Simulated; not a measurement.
# PdRh: energies, forces and stress near the listed structure

How do energy, forces, pressure and gap of PdRh change under moves of single atoms, distortions that keep the symmetry? Each case is one self-consistent run.

Program: an electronic-structure code. Level of theory: DFT PBEsol, scalar-relativistic, plane waves, PAW. These are calculated values, not measurements.

### 1 The starting structure

Symmetry: R-3m, No. 166, trigonal system. The conventional cell has a = 2.758 Å, b = 2.758 Å, c = 13.486 Å, α = 90.00°, β = 90.00°, γ = 120.00°. Pd (site symmetry -3m) has 6 Rh at 2.75 Å and 6 Pd at 2.76 Å as nearest neighbours. Around Rh (site symmetry -3m) lie 6 Pd at 2.75 Å and 6 Rh at 2.76 Å.

As a file:

```
CELL_PARAMETERS angstrom
1.37921 0.79629 4.49525
-1.37921 0.79629 4.49525
0.00000 -1.59258 4.49525
ATOMIC_POSITIONS crystal
Pd 0.00000 0.00000 0.00000
Rh 0.50000 0.50000 0.50000
```

The structure comes from the Materials Project (structure only).

### 2 One atom moved

The change: atom 1 (Pd) moved by 0.22 Å.

Input file input.yaml:

```yaml
crystal:
  lattice:
    - [1.3792149729, 0.7962901359, 4.4952460509]
    - [-1.3792149729, 0.7962901359, 4.4952460509]
    - [0.0, -1.5925802718, 4.4952460509]
  atoms:
    - { symbol: Pd, position: [0.088290993, -0.0121284504, -0.0539768827] }
    - { symbol: Rh, position: [0.5, 0.5, 0.5] }
basis:
  ecutwfc: 420
kpoints:
  mp_grid: { grid: [15, 15, 15] }
hamiltonian:
  xc: pbesol
scf:
  occupations: { method: gaussian, width: 0.1 }
output:
  forces: true
  stress: true
  eigenvalues: true
```

Command:

```bash
dft run input.yaml --threads 1 --pin off --max-ram 1331MiB --backend cpu --events-out ev --progress --plain --runs-dir out
```

### 3 A change within the space group

Input file input.yaml:

```yaml
crystal:
  lattice:
    - [1.3441553283, 0.7760484406, 4.448405587]
    - [-1.3441553283, 0.7760484406, 4.448405587]
    - [0.0, -1.5520968813, 4.448405587]
  atoms:
    - { symbol: Pd, position: [0.0, 0.0, 0.0] }
    - { symbol: Rh, position: [0.5, 0.5, 0.5] }
basis:
  ecutwfc: 420
kpoints:
  mp_grid: { grid: [18, 18, 18] }
hamiltonian:
  xc: pbesol
scf:
  occupations: { method: gaussian, width: 0.1 }
output:
  forces: true
  stress: true
  eigenvalues: true
  populations: true
```

Q: Predict the outcome of this session. Wanted: for each run, case; energy; pressure; largest force.

The runs gave:

| step | case | energy (meV/atom) | pressure (GPa) | largest force (eV/Å) | gap on the mesh (eV) |
| --- | --- | --- | --- | --- | --- |
| 2 | one atom moved | +0.0 | -9.8 | 1.04 | 0.00 |
| 3 | a change within the space group | -79.8* | 1.7 | 0.00 | 0.00 |

Energies are counted from step 2, with the smearing taken to zero; a star marks another k mesh, which can shift energies by itself, so starred rows don't rank against the others. A gap of 0.00 means none on the mesh at this level.

Among the distorted cells of the listed formula and level the largest force, 1.04 eV/Å, comes in step 2, shared by 2 atoms. The distorted cells of the listed formula and level show no gap on the mesh.

Time and hardware: of two timed runs behind this (PBEsol single point; inputs of 2 atoms), the shorter took 43 s of wall time and the longer 2.6 min, on one thread (processor not recorded). The program was a development build.
